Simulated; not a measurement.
# TiCuSn: the cost of one run

Method: DFT PBE, scalar-relativistic, plane waves, PAW.

1 further run of the same task is left out (it didn't finish).

## Step 1: Starting point

The structure is trigonal, space group R-3m (No. 166). Conventional cell: a = 4.304 Å, b = 4.304 Å, c = 21.196 Å, α = 90.00°, β = 90.00°, γ = 120.00°. Ti (site symmetry 3m) is surrounded by 4 Cu at 2.59 to 2.81 Å and 3 Ti at 2.88 Å and 4 Sn at 2.95 to 3.03 Å. Around Cu (site symmetry -3m) lie 6 Sn at 2.77 Å and 2 Ti at 2.81 Å. Around Cu (site symmetry -3m) lie 6 Ti at 2.59 Å. Around Sn (site symmetry 3m) lie 3 Cu at 2.77 Å and 4 Ti at 2.95 to 3.03 Å.

As a file:

```xyz
6
Lattice="2.1522 1.2426 7.0655 -2.1522 1.2426 7.0655 0.0000 -2.4851 7.0655" Properties=species:S:1:pos:R:3 pbc="T T T"
Ti    0.0000    0.0000    2.8071
Ti    0.0000    0.0000   18.3894
Cu    0.0000    0.0000    0.0000
Cu    0.0000    0.0000   10.5982
Sn    0.0000    0.0000    5.8416
Sn    0.0000    0.0000   15.3549
```

The cell was relaxed beforehand at this level, from a generated guess; it needn't be the stable form of this composition. At a tolerance of 0.05 Å it has space group R-3m (No. 166); it has 18.89 Å³/atom, an uncorrected energy of +0.01 eV/atom over the elements.

## Step 2: Electronic structure at the relaxed geometry

The input, input.yaml:

```yaml
crystal:
  lattice:
    - [2.1521617132, 1.2425511444, 7.0654972547]
    - [-2.1521617132, 1.2425511444, 7.0654972547]
    - [0.0, -2.4851022889, 7.0654972547]
  atoms:
    - { symbol: Ti, position: [0.1324330815, 0.1324330815, 0.1324330815], spin: 0.69 }
    - { symbol: Ti, position: [0.8675669185, 0.8675669185, 0.8675669185], spin: 0.69 }
    - { symbol: Cu, position: [0.0, 0.0, 0.0] }
    - { symbol: Cu, position: [0.5, 0.5, 0.5] }
    - { symbol: Sn, position: [0.2755919244, 0.2755919244, 0.2755919244] }
    - { symbol: Sn, position: [0.7244080756, 0.7244080756, 0.7244080756] }
basis:
  ecutwfc: 420
kpoints:
  mp_grid: { grid: [12, 12, 12] }
  band_path:
    path:
      - [[0.0, 0.0, 0.0], [0.5, 0.5, 0.5], [0.81271508, 0.18728492, 0.5]]
      - [[0.5, -0.18728492, 0.18728492], [0.5, 0.0, 0.0], [0.0, 0.0, 0.0], [0.34364246, -0.34364246, 0.0]]
      - [[0.65635754, 0.0, 0.34364246], [0.5, 0.0, 0.5], [0.0, 0.0, 0.0]]
    npoints: 14
hamiltonian:
  xc: pbe
scf:
  occupations: { method: gaussian, width: 0.1 }
  n_extra_bands: 15
output:
  forces: true
  stress: true
  eigenvalues: true
  populations: true
  dos: { projected: true, de: 0.02, nscf_kmesh: { grid: [15, 15, 15] } }
  bader: true
  write_density: true
  write_potential: true
  elf: true
  volumetric_format: npy
magnetization:
  spin_polarized: true
checkpoint:
  read: start.run
  write: ck
  compress: false
  write_wavefunctions: false
  write_every: 100000
```

On the command line:

```sh
$ dft run input.yaml --threads 4 --pin off --max-ram 8192MiB --backend cpu --events-out ev --progress --plain --runs-dir out
```

Q: Estimate wall time and peak memory on 4 threads of Arm Neoverse V1, shared host.

About 1.8 min, with a peak of 2 GiB.
